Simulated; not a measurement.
# Ta3O: the cost of one run

Computed with an electronic-structure code (DFT PBE, scalar-relativistic, plane waves, PAW, unless a step's input says otherwise).

16 further runs of the same task are left out: 16 set aside as unsound or not needed. Runs told in other sessions of the task aren't counted.

## (1) Starting point

It takes space group Cm (No. 8, monoclinic). Conventional cell: a = 8.130 Å, b = 4.694 Å, c = 22.488 Å, α = 90.00°, β = 90.00°, γ = 90.00°. Ta (site symmetry m) has 4 Ta at 2.80 to 2.87 Å in its first shell of neighbours. Ta (site symmetry m) has 7 Ta at 2.68 to 2.87 Å in its first shell of neighbours. Around Ta (site symmetry m) lie 7 Ta at 2.57 to 2.87 Å. Ta (site symmetry m) is surrounded by 13 Ta at 2.80 to 3.28 Å. Ta (site symmetry m) has 1 O at 2.07 Å in its first shell of neighbours. Ta (site symmetry m) has 4 Ta at 2.57 to 2.84 Å in its first shell of neighbours. O (site symmetry m) has 1 O at 1.25 Å and 1 Ta at 2.07 Å in its first shell of neighbours. O (site symmetry m) has 1 O at 1.25 Å in its first shell of neighbours.

Structure file:

```xyz
8
Lattice="4.6937 0.0000 0.0000 -2.3469 4.0649 0.0000 0.0000 0.0000 22.4882" Properties=species:S:1:pos:R:3 pbc="T T T"
Ta    2.3469    1.3550    4.0000
Ta    0.0000    2.7099    4.9581
Ta    0.0000    0.0000    5.9162
Ta    2.3469    1.3550    6.7997
Ta    0.0000    2.7099    7.6349
Ta    0.0000    0.0000    8.4882
O     0.0000    2.7099    9.7082
O     0.5413    2.3974   10.7907
```

This is the geometry of the first run shown, built on a cell relaxed beforehand with the same method.

## (2) The scan

Atoms count from 1 in the order of the input.

O2 stands on one site of a rigid substrate while its tilt and height are varied at a fixed bond length.

- tilt of the O7-O8 axis from the surface normal: 7 values from 0 to 90 °
- height of O7 above the plane of Ta6: 6 values from 1.22 to 2.77 Å

Nothing else is relaxed. Points are written as (first, second).

## (3) Point (30°, 1.22 Å)

The cell repeats along c, and a dipole correction in the vacuum removes the field between the copies.

input.yaml

```yaml
crystal:
  lattice:
    - [4.6937283337, 0.0, 0.0]
    - [-2.3468641668, 4.0648879754, 0.0]
    - [0.0, 0.0, 22.4881920915]
  atoms:
    - { symbol: Ta, position: [0.6666666667, 0.3333333333, 0.1778711238] }
    - { symbol: Ta, position: [0.3333333333, 0.6666666667, 0.2204758507] }
    - { symbol: Ta, position: [0.0, 0.0, 0.2630805777] }
    - { symbol: Ta, position: [0.6666666667, 0.3333333333, 0.30236615] }
    - { symbol: Ta, position: [0.3333333333, 0.6666666667, 0.3395087736] }
    - { symbol: Ta, position: [0.0, 0.0, 0.3774510666] }
    - { symbol: O, position: [0.3333333333, 0.6666666667, 0.4317017594], spin: 1.0 }
    - { symbol: O, position: [0.4102112207, 0.5897887793, 0.4798395443], spin: 1.0 }
basis:
  ecutwfc: 420
kpoints:
  mp_grid: { grid: [6, 6, 1] }
hamiltonian:
  xc: pbe
  pseudopotentials: { kind: paw, paw: { folder: soft_1 } }
scf:
  occupations: { method: gaussian, width: 0.1 }
output:
  forces: true
  eigenvalues: true
  populations: true
magnetization:
  spin_polarized: true
efield:
  axis: 3
  dipole_correction: true
  ramp_width: 0.04
```

Command:

```bash
dft run input.yaml --threads 4 --pin off --max-ram 12288MiB --backend cpu --events-out ev --progress --plain --runs-dir out
```

Q: Estimate wall time and peak memory on 4 threads of Arm Neoverse N1, shared host.

About 74 s, with a peak of 1.1 GiB.
